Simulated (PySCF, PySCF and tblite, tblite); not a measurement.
# C3H5FN2Si: a path driven as a shift of bonds, and NMR exchange

How fast is a shift of bonds in C3H5FN2Si (`Fc1cnn([SiH3])c1`), and when do the exchanging lines merge?

Programs: PySCF 2.14.0 with density-fitted response routines of our own, and tblite 0.8.0. All values are computed, except where a source is named. Atoms count from 0 throughout.

## 1. The starting structure

12 atoms, charge 0, multiplicity 1; geometry from: force field or distance geometry start.

Bonds of the start (Å): C1–C2 1.40, C1–C6 1.37, C2–H7 1.08, C2–N3 1.33, C6–H11 1.08, F0–C1 1.32, N3–N4 1.35, N4–C6 1.37, N4–Si5 1.77, Si5–H10 1.49, Si5–H8 1.50, Si5–H9 1.48.

## 2. GFN2-xTB relaxation, start minimum

Job settings and geometry (Å):

```
{"job": {"xc": "GFN2-xTB", "basis": "xTB", "kind": "relax"}, "charge": 0, "multiplicity": 1}
F     -2.921700     1.103600     0.378300
C     -1.813000     0.433600     0.120400
C     -1.694100    -0.865600    -0.389300
N     -0.424600    -1.230000    -0.523700
N      0.269500    -0.165300    -0.054400
Si     2.039700    -0.127600    -0.007500
C     -0.530000     0.875600     0.337000
H     -2.484400    -1.537300    -0.683700
H      2.582900    -1.195800     0.890700
H      2.627100    -0.276800    -1.362100
H      2.501000     1.182200     0.537100
H     -0.151200     1.802700     0.731200
```

Launch:

```bash
> OMP_NUM_THREADS=1 python ens_run.py task.json out
```

One launch serves the whole session.

What it wrote:

```text
step      E/eV     max force
  0    -579.17261    1.958
  1    -579.25371    0.628
  2    -579.28499    0.439
  3    -579.29543    0.233
  4    -579.29989    0.212
  5    -579.30959    0.306
  6    -579.32010    0.409
  7    -579.32810    0.275
  8    -579.33227    0.126
  9    -579.33467    0.138
 10    -579.33606    0.107
 11    -579.33680    0.070
 12    -579.33725    0.071
 13    -579.33779    0.088
 14    -579.33871    0.107
 15    -579.33992    0.113
 16    -579.34103    0.096
 17    -579.34179    0.071
 18    -579.34240    0.073
 19    -579.34303    0.095
 20    -579.34369    0.093
 21    -579.34436    0.068
 22    -579.34501    0.072
 23    -579.34552    0.077
 24    -579.34579    0.047
 25    -579.34589    0.023
 26    -579.34593    0.018
 27    -579.34595    0.015
 28    -579.34597    0.011
 29    -579.34598    0.007
 30    -579.34599    0.006
 31    -579.34599    0.007
 32    -579.34599    0.004
 33    -579.34600    0.004
 34    -579.34600    0.003
 35    -579.34600    0.004
 36    -579.34600    0.003
 37    -579.34600    0.002
 38    -579.31258    0.790
 39    -579.32986    0.554
 40    -579.34060    0.231
 41    -579.34487    0.154
 42    -579.34535    0.108
 43    -579.34591    0.044
 44    -579.34603    0.029
 45    -579.34610    0.023
 46    -579.34616    0.023
 47    -579.34622    0.028
 48    -579.34627    0.020
 49    -579.34630    0.015
 50    -579.34632    0.009
 51    -579.34632    0.009
 52    -579.34633    0.006
 53    -579.34634    0.006
 54    -579.34634    0.006
 55    -579.34634    0.005
 56    -579.34635    0.004
 57    -579.34635    0.003
```

Gain 0.174 eV; displacement 0.16 Å root mean square.

## 3. Relaxed scan, to the middle

Job settings and geometry (Å):

```
{"job": {"xc": "GFN2-xTB", "basis": "xTB", "coordinate": [["d", [5, 4], 1], ["d", [5, 3], -1]], "kind": "drive"}, "charge": 0, "multiplicity": 1}
F     -2.962099     1.045458     0.371998
C     -1.799089     0.425496     0.130297
C     -1.623640    -0.859189    -0.410334
N     -0.340713    -1.122870    -0.502144
N      0.322700    -0.053693    -0.041149
Si     2.082351    -0.154002    -0.001341
C     -0.537756     0.913102     0.356206
H     -2.365663    -1.565175    -0.722656
H      2.440597    -1.069742     1.078398
H      2.476808    -0.634035    -1.318115
H      2.508009     1.217280     0.276691
H     -0.199742     1.846056     0.755292
```

What it wrote:

```text
point  coordinate     E/eV
  0     -0.740     -579.30389
  1     -0.572     -579.20018
  2     -0.393     -579.07749
  3     -0.208     -578.95594
  4     -0.025     -578.85566
```

The highest point is number 4, 10.3 kcal/mol above the first.

## 4. Relaxed scan, from the middle, back

Job settings and geometry (Å):

```
{"job": {"xc": "GFN2-xTB", "basis": "xTB", "coordinate": [["d", [5, 4], 1], ["d", [5, 3], -1]], "kind": "drive"}, "charge": 0, "multiplicity": 1}
F     -3.114801     0.695817     0.186035
C     -1.812028     0.400321     0.100743
C     -1.260483    -0.813035    -0.302452
N      0.055877    -0.675818    -0.242920
N      0.357872     0.555480     0.175310
Si     1.915384    -0.412370    -0.116913
C     -0.749772     1.245858     0.397510
H     -1.738292    -1.719158    -0.613735
H      2.092694    -1.488647     0.847703
H      2.140085    -0.691916    -1.528047
H      2.873223     0.646847     0.258110
H     -0.742971     2.259477     0.740038
```

What it wrote:

```text
point  coordinate     E/eV
  0     -0.163     -578.92949
  1     -0.275     -578.99688
  2     -0.387     -579.07249
  3     -0.496     -579.15145
  4     -0.602     -579.22628
  5     -0.704     -579.28822
  6     -0.802     -579.33057
  7     -0.894     -579.34597
```

## 5. Relaxed scan, from the middle, on

job is that of step 4.

What it wrote:

```text
point  coordinate     E/eV
  0      0.070     -578.81187
  1      0.209     -578.78616
  2      0.360     -578.85472
  3      0.495     -578.99642
  4      0.608     -579.13532
  5      0.710     -579.24325
  6      0.807     -579.31555
  7      0.900     -579.34648
```

The highest point is number 1, 0.6 kcal/mol above the first.

## 6. Nudged elastic band, leg 1

Job settings and geometry (Å):

```
{"job": {"xc": "GFN2-xTB", "basis": "xTB", "kind": "neb"}, "charge": 0, "multiplicity": 1}
F     -2.959512     1.069725     0.268212
C     -1.796626     0.427188     0.094563
C     -1.621003    -0.903911    -0.318841
N     -0.338373    -1.179577    -0.370390
N      0.324730    -0.074509    -0.002836
Si     2.086009    -0.135168    -0.048244
C     -0.535676     0.929840     0.286947
H     -2.362973    -1.635257    -0.566370
H      2.443568    -1.401293     0.573925
H      2.491579    -0.043521    -1.448892
H      2.501318     1.039758     0.717311
H     -0.197867     1.894956     0.600526
```

What it wrote:

```text
image   E - E0 / eV
  0       0.0000
  1       0.0262
  2       0.2260
  3       0.5600
  4       0.3585
  5       0.0294
  6      -0.0011
```

The highest point is number 3, 12.9 kcal/mol above the first.

## 7. Saddle search, leg 1

Job settings and geometry (Å):

```
{"job": {"xc": "GFN2-xTB", "basis": "xTB", "kind": "saddle"}, "charge": 0, "multiplicity": 1}
F     -3.147791     0.597535     0.216310
C     -1.827794     0.387098     0.140949
C     -1.193078    -0.751516    -0.332329
N      0.112226    -0.522801    -0.223471
N      0.338105     0.690749     0.290288
Si     1.918195    -0.484877    -0.179051
C     -0.824334     1.275337     0.525234
H     -1.593178    -1.664364    -0.721599
H      2.126779    -1.660068     0.662437
H      2.165804    -0.697927    -1.601589
H      2.824153     0.571126     0.284495
H     -0.899087     2.259709     0.938326
```

What it wrote:

```text
step      E/eV     max force
  0    -578.78651   0.0537
  1    -578.78582   0.0073
  2    -578.78602   0.0065
  3    -578.78684   0.0137
  4    -578.79006   0.0318
  5    -578.78922   0.0212
  6    -578.79295   0.0318
  7    -578.79790   0.0433
  8    -578.80406   0.0506
  9    -578.80956   0.0651
 10    -578.81719   0.0635
 11    -578.82916   0.0697
 12    -578.84219   0.0815
 13    -578.85597   0.0857
 14    -578.86664   0.0889
 15    -578.87883   0.0900
 16    -578.88977   0.0751
 17    -578.90279   0.0862
 18    -578.91273   0.1632
 19    -578.90515   0.0697
 20    -578.90740   0.0653
 21    -578.91496   0.0478
 22    -578.92047   0.1117
 23    -578.91804   0.0264
 24    -578.92079   0.0381
 25    -578.92167   0.0372
 26    -578.92172   0.0000
lowest wavenumbers (cm-1): -135.8 91.7 232.0 315.0 383.0 464.0
```

Point group Cs; 1 imaginary mode, 136i cm⁻¹, carried by Si5, H10, H8, N4. Steps downhill from it reached both ends.

The saddle lies 3.1 kcal/mol below the top of the band, so the search moved to another arrangement of the atoms than the band's.

## 8. DFT refinement, start: B3LYP-D3(BJ)/def2-SVP

Job settings and geometry (Å):

```
{"job": {"xc": "B3LYP", "basis": "def2-SVP", "kind": "refine"}, "charge": 0, "multiplicity": 1}
F     -2.962099     1.045458     0.371998
C     -1.799089     0.425496     0.130297
C     -1.623640    -0.859189    -0.410334
N     -0.340713    -1.122870    -0.502144
N      0.322700    -0.053693    -0.041149
Si     2.082351    -0.154002    -0.001341
C     -0.537756     0.913102     0.356206
H     -2.365663    -1.565175    -0.722656
H      2.440597    -1.069742     1.078398
H      2.476808    -0.634035    -1.318115
H      2.508009     1.217280     0.276691
H     -0.199742     1.846056     0.755292
```

What it wrote:

```text
step      E/eV     max force
  0    -16757.84100   1.3153
  1    -16757.92086   0.5988
  2    -16757.93375   0.1181
  3    -16757.93257   0.1209
  4    -16757.93130   0.2622
  5    -16757.93500   0.0234
  6    -16757.93517   0.0228
  7    -16757.93520   0.0222
  8    -16757.93522   0.0200
  9    -16757.93525   0.0168
 10    -16757.93528   0.0177
 11    -16757.93530   0.0102
```

Wall time 1.7 min (1 thread of Arm Neoverse V2, shared host); peak memory 0.6 GiB.

The energy fell by 0.094 eV, and the atoms moved 0.13 Å (root mean square).

DFT refinement, saddle of leg 1: B3LYP-D3(BJ)/def2-SVP:

Job settings and geometry (Å):

```
{"job": {"xc": "B3LYP", "basis": "def2-SVP", "kind": "refine"}, "charge": 0, "multiplicity": 1}
F     -2.993899     0.534534     0.691159
C     -1.740014     0.345660     0.263606
C     -1.211245    -0.824441    -0.268231
N      0.043999    -0.569623    -0.609401
N      0.345969     0.704249    -0.286553
Si     1.833796    -0.407283    -0.108172
C     -0.712130     1.281094     0.265392
H     -1.672373    -1.777206    -0.429674
H      1.963710    -1.787183     0.381139
H      2.366622    -0.196670    -1.437572
H      2.482100     0.399659     0.935367
H     -0.706535     2.297211     0.602940
```

What it wrote:

```text
step      E/eV     max force
  0    -16756.80468   1.1517
  1    -16757.00068   0.4088
  2    -16757.03124   0.2168
  3    -16757.03200   0.0488
  4    -16757.03254   0.0149
  5    -16757.03257   0.0094
```

Run time: 53 s. Hardware: 1 thread of Arm Neoverse V2, shared host; peak memory 0.6 GiB.

Relaxing gained 0.228 eV and moved the atoms by 0.08 Å on average (rms).

**DFT refinement, end: B3LYP-D3(BJ)/def2-SVP**

Job settings and geometry (Å):

```
{"job": {"xc": "B3LYP", "basis": "def2-SVP", "kind": "refine"}, "charge": 0, "multiplicity": 1}
F     -3.138839     0.304291     0.044944
C     -1.802348     0.386132     0.090932
C     -0.901524    -0.610314    -0.182744
N      0.328899    -0.075410    -0.001737
N      0.239722     1.209829     0.369499
Si     1.926716    -0.775591    -0.255275
C     -1.035881     1.512529     0.434082
H     -1.039499    -1.628138    -0.481183
H      1.853030    -2.122415     0.312254
H      2.154585    -0.837765    -1.699884
H      2.817397     0.131784     0.446090
H     -1.367221     2.490901     0.716212
```

What it wrote:

```text
step      E/eV     max force
  0    -16757.80410   1.3439
  1    -16757.89149   0.5671
  2    -16757.90841   0.1203
  3    -16757.91245   0.2385
  4    -16757.83619   1.1171
  5    -16757.91893   0.0791
  6    -16757.92249   0.0814
  7    -16757.92571   0.0492
  8    -16757.92896   0.0784
  9    -16757.93136   0.1117
 10    -16757.93352   0.0756
 11    -16757.93385   0.1202
 12    -16757.93235   0.2233
 13    -16757.93481   0.0713
 14    -16757.93489   0.0602
 15    -16757.93508   0.0171
 16    -16757.93508   0.0131
```

Run time: 2.5 min. Hardware: 1 thread of Arm Neoverse V2, shared host; peak memory 0.6 GiB.

The energy fell by 0.131 eV, and the atoms moved 0.43 Å (root mean square).

## 9. Shieldings, start: PBE0/pcSseg-1

Job settings and geometry (Å):

```
{"job": {"kind": "nmr", "xc": "PBE0", "basis": "pcSseg-1", "pop": false}, "charge": 0, "multiplicity": 1}
F     -2.962099     1.045458     0.371998
C     -1.799089     0.425496     0.130297
C     -1.623640    -0.859189    -0.410334
N     -0.340713    -1.122870    -0.502144
N      0.322700    -0.053693    -0.041149
Si     2.082351    -0.154002    -0.001341
C     -0.537756     0.913102     0.356206
H     -2.365663    -1.565175    -0.722656
H      2.440597    -1.069742     1.078398
H      2.476808    -0.634035    -1.318115
H      2.508009     1.217280     0.276691
H     -0.199742     1.846056     0.755292
```

What it wrote:

```text
coarse grid: 11192 points
cycle   1  E = -615.5365556545  dE =  1.244e+00  |g| = 4.362e-01  |ddm| = 3.301e+00
cycle   2  E = -615.5210655845  dE =  1.549e-02  |g| = 5.548e-01  |ddm| = 8.533e-01
cycle   3  E = -615.5702353854  dE = -4.917e-02  |g| = 9.573e-02  |ddm| = 4.851e-01
cycle   4  E = -615.5716493942  dE = -1.414e-03  |g| = 4.572e-02  |ddm| = 8.980e-02
cycle   5  E = -615.5720855189  dE = -4.361e-04  |g| = 1.029e-02  |ddm| = 4.053e-02
cycle   6  E = -615.5721052468  dE = -1.973e-05  |g| = 3.788e-03  |ddm| = 1.148e-02
cycle   7  E = -615.5721082048  dE = -2.958e-06  |g| = 8.284e-04  |ddm| = 3.606e-03
final grid: 106000 points
cycle   8  E = -615.6151675866  dE = -2.621e-05  |g| = 6.897e-03  |ddm| = 2.682e-02
cycle   9  E = -615.6151549937  dE =  1.259e-05  |g| = 1.062e-02  |ddm| = 1.445e-02
cycle  10  E = -615.6151776426  dE = -2.265e-05  |g| = 1.418e-03  |ddm| = 8.911e-03
cycle  11  E = -615.6151780886  dE = -4.460e-07  |g| = 4.365e-04  |ddm| = 1.429e-03
cycle  12  E = -615.6151781255  dE = -3.691e-08  |g| = 1.218e-04  |ddm| = 3.581e-04
cycle  13  E = -615.6151781277  dE = -2.153e-09  |g| = 2.527e-05  |ddm| = 9.969e-05
cycle  14  E = -615.6151781278  dE = -9.209e-11  |g| = 1.126e-05  |ddm| = 2.563e-05
converged SCF energy = -615.6151781278

GIAO shielding tensors (ppm)
atom      isotropic    diamagn.    paramagn.     s11        s22        s33       span
  0 F      361.933     470.413    -108.479    298.804    328.569    458.427    159.622
  1 C       25.114     257.105    -231.990    -20.617     27.974     67.986     88.603
  2 C       49.590     254.931    -205.341    -30.811     46.593    132.988    163.799
  3 N      -83.984     322.990    -406.974   -330.278   -108.508    186.834    517.112
  4 N       57.079     329.002    -271.923    -56.696     64.616    163.318    220.014
  5 Si     396.298     880.243    -483.945    364.571    381.506    442.816     78.246
  6 C       61.710     253.104    -191.394     -7.620     48.602    144.148    151.767
  7 H       23.890      29.999      -6.110     21.934     23.923     25.812      3.878
  8 H       26.600      28.896      -2.295     23.465     24.624     31.712      8.248
  9 H       26.490      28.904      -2.414     22.897     25.219     31.355      8.458
 10 H       26.718      29.527      -2.809     22.915     26.236     31.002      8.087
 11 H       24.303      31.802      -7.498     21.891     23.928     27.090      5.199
```

Wall time 13 s (1 thread of Arm Neoverse V2, shared host); peak memory 0.74 GiB.

In short: HOMO -7.13 eV, LUMO -0.05 eV; dipole 2.46 D.

## 10. Shieldings, saddle of leg 1: PBE0/pcSseg-1

Job settings and geometry (Å):

```
{"job": {"kind": "nmr", "xc": "PBE0", "basis": "pcSseg-1", "pop": false}, "charge": 0, "multiplicity": 1}
F     -2.993899     0.534534     0.691159
C     -1.740014     0.345660     0.263606
C     -1.211245    -0.824441    -0.268231
N      0.043999    -0.569623    -0.609401
N      0.345969     0.704249    -0.286553
Si     1.833796    -0.407283    -0.108172
C     -0.712130     1.281094     0.265392
H     -1.672373    -1.777206    -0.429674
H      1.963710    -1.787183     0.381139
H      2.366622    -0.196670    -1.437572
H      2.482100     0.399659     0.935367
H     -0.706535     2.297211     0.602940
```

What it wrote:

```text
coarse grid: 11192 points
cycle   1  E = -615.5063554221  dE =  1.428e+00  |g| = 4.197e-01  |ddm| = 3.348e+00
cycle   2  E = -615.4974208878  dE =  8.935e-03  |g| = 5.122e-01  |ddm| = 7.399e-01
cycle   3  E = -615.5359441822  dE = -3.852e-02  |g| = 7.058e-02  |ddm| = 4.170e-01
cycle   4  E = -615.5366907552  dE = -7.466e-04  |g| = 1.928e-02  |ddm| = 5.329e-02
cycle   5  E = -615.5367537500  dE = -6.299e-05  |g| = 9.156e-03  |ddm| = 2.101e-02
cycle   6  E = -615.5367699726  dE = -1.622e-05  |g| = 3.609e-03  |ddm| = 8.533e-03
cycle   7  E = -615.5367727881  dE = -2.815e-06  |g| = 5.450e-04  |ddm| = 3.102e-03
final grid: 106000 points
cycle   8  E = -615.5800919138  dE = -2.705e-05  |g| = 6.617e-03  |ddm| = 2.499e-02
cycle   9  E = -615.5800816011  dE =  1.031e-05  |g| = 9.918e-03  |ddm| = 1.361e-02
cycle  10  E = -615.5801010681  dE = -1.947e-05  |g| = 1.334e-03  |ddm| = 8.467e-03
cycle  11  E = -615.5801014462  dE = -3.781e-07  |g| = 4.412e-04  |ddm| = 1.375e-03
cycle  12  E = -615.5801014851  dE = -3.891e-08  |g| = 1.208e-04  |ddm| = 3.743e-04
cycle  13  E = -615.5801014873  dE = -2.164e-09  |g| = 2.488e-05  |ddm| = 1.018e-04
cycle  14  E = -615.5801014874  dE = -1.107e-10  |g| = 5.127e-06  |ddm| = 2.081e-05
converged SCF energy = -615.5801014874

GIAO shielding tensors (ppm)
atom      isotropic    diamagn.    paramagn.     s11        s22        s33       span
  0 F      349.546     470.153    -120.607    277.935    315.505    455.198    177.263
  1 C       19.154     256.749    -237.595    -29.061     17.883     68.638     97.699
  2 C       57.952     253.937    -195.986     -7.254     37.757    143.352    150.605
  3 N       -7.081     328.636    -335.717   -137.297    -84.734    200.788    338.085
  4 N       -7.082     328.634    -335.716   -137.299    -84.735    200.788    338.087
  5 Si     453.505     876.544    -423.039    392.212    431.828    536.473    144.261
  6 C       57.952     253.937    -195.985     -7.255     37.759    143.351    150.607
  7 H       24.057      30.549      -6.492     21.644     24.693     25.836      4.192
  8 H       26.488      28.461      -1.973     21.588     25.949     31.928     10.341
  9 H       26.230      28.753      -2.523     23.592     23.985     31.111      7.519
 10 H       26.488      28.461      -1.973     21.588     25.949     31.928     10.340
 11 H       24.057      30.549      -6.492     21.644     24.692     25.836      4.191
```

Wall time 13 s (1 thread of Arm Neoverse V2, shared host); peak memory 0.74 GiB.

Key values: HOMO -7.76 eV, LUMO -0.48 eV; dipole 0.56 D.

## 11. Shieldings, end: PBE0/pcSseg-1

Job settings and geometry (Å):

```
{"job": {"kind": "nmr", "xc": "PBE0", "basis": "pcSseg-1", "pop": false}, "charge": 0, "multiplicity": 1}
F     -3.138839     0.304291     0.044944
C     -1.802348     0.386132     0.090932
C     -0.901524    -0.610314    -0.182744
N      0.328899    -0.075410    -0.001737
N      0.239722     1.209829     0.369499
Si     1.926716    -0.775591    -0.255275
C     -1.035881     1.512529     0.434082
H     -1.039499    -1.628138    -0.481183
H      1.853030    -2.122415     0.312254
H      2.154585    -0.837765    -1.699884
H      2.817397     0.131784     0.446090
H     -1.367221     2.490901     0.716212
```

What it wrote:

```text
coarse grid: 11192 points
cycle   1  E = -615.5353321702  dE =  1.245e+00  |g| = 4.384e-01  |ddm| = 3.301e+00
cycle   2  E = -615.5198362362  dE =  1.550e-02  |g| = 5.567e-01  |ddm| = 8.592e-01
cycle   3  E = -615.5694889618  dE = -4.965e-02  |g| = 9.582e-02  |ddm| = 4.869e-01
cycle   4  E = -615.5709143546  dE = -1.425e-03  |g| = 4.511e-02  |ddm| = 8.862e-02
cycle   5  E = -615.5713383738  dE = -4.240e-04  |g| = 1.032e-02  |ddm| = 3.982e-02
cycle   6  E = -615.5713582926  dE = -1.992e-05  |g| = 3.794e-03  |ddm| = 1.153e-02
cycle   7  E = -615.5713612583  dE = -2.966e-06  |g| = 8.280e-04  |ddm| = 3.540e-03
final grid: 106000 points
cycle   8  E = -615.6140037217  dE = -2.569e-05  |g| = 6.538e-03  |ddm| = 2.606e-02
cycle   9  E = -615.6139928639  dE =  1.086e-05  |g| = 9.894e-03  |ddm| = 1.360e-02
cycle  10  E = -615.6140129479  dE = -2.008e-05  |g| = 1.467e-03  |ddm| = 8.339e-03
cycle  11  E = -615.6140134262  dE = -4.782e-07  |g| = 4.090e-04  |ddm| = 1.456e-03
cycle  12  E = -615.6140134582  dE = -3.207e-08  |g| = 1.247e-04  |ddm| = 3.460e-04
cycle  13  E = -615.6140134605  dE = -2.208e-09  |g| = 2.419e-05  |ddm| = 9.765e-05
cycle  14  E = -615.6140134605  dE = -8.822e-11  |g| = 8.522e-06  |ddm| = 2.324e-05
converged SCF energy = -615.6140134605

GIAO shielding tensors (ppm)
atom      isotropic    diamagn.    paramagn.     s11        s22        s33       span
  0 F      359.089     470.506    -111.417    296.837    324.167    456.262    159.425
  1 C       23.535     256.869    -233.335    -24.296     27.713     67.187     91.483
  2 C       62.965     253.378    -190.413     -7.154     48.797    147.254    154.408
  3 N       56.620     329.400    -272.779    -57.007     63.023    163.845    220.852
  4 N      -89.147     322.700    -411.847   -338.959   -103.095    174.615    513.574
  5 Si     391.861     880.339    -488.478    346.704    383.941    444.939     98.235
  6 C       51.135     255.082    -203.947    -28.130     47.636    133.901    162.030
  7 H       24.252      31.714      -7.462     21.819     23.866     27.070      5.250
  8 H       26.551      29.322      -2.771     22.927     25.583     31.144      8.217
  9 H       26.572      29.012      -2.441     23.425     24.669     31.620      8.195
 10 H       26.376      28.945      -2.569     22.533     25.786     30.807      8.274
 11 H       24.009      30.001      -5.992     22.041     24.145     25.841      3.800
```

Wall time 13 s (1 thread of Arm Neoverse V2, shared host); peak memory 0.74 GiB.

This run: HOMO -7.16 eV, LUMO -0.05 eV; dipole 2.46 D.

(Continued in part 2 of 2.)
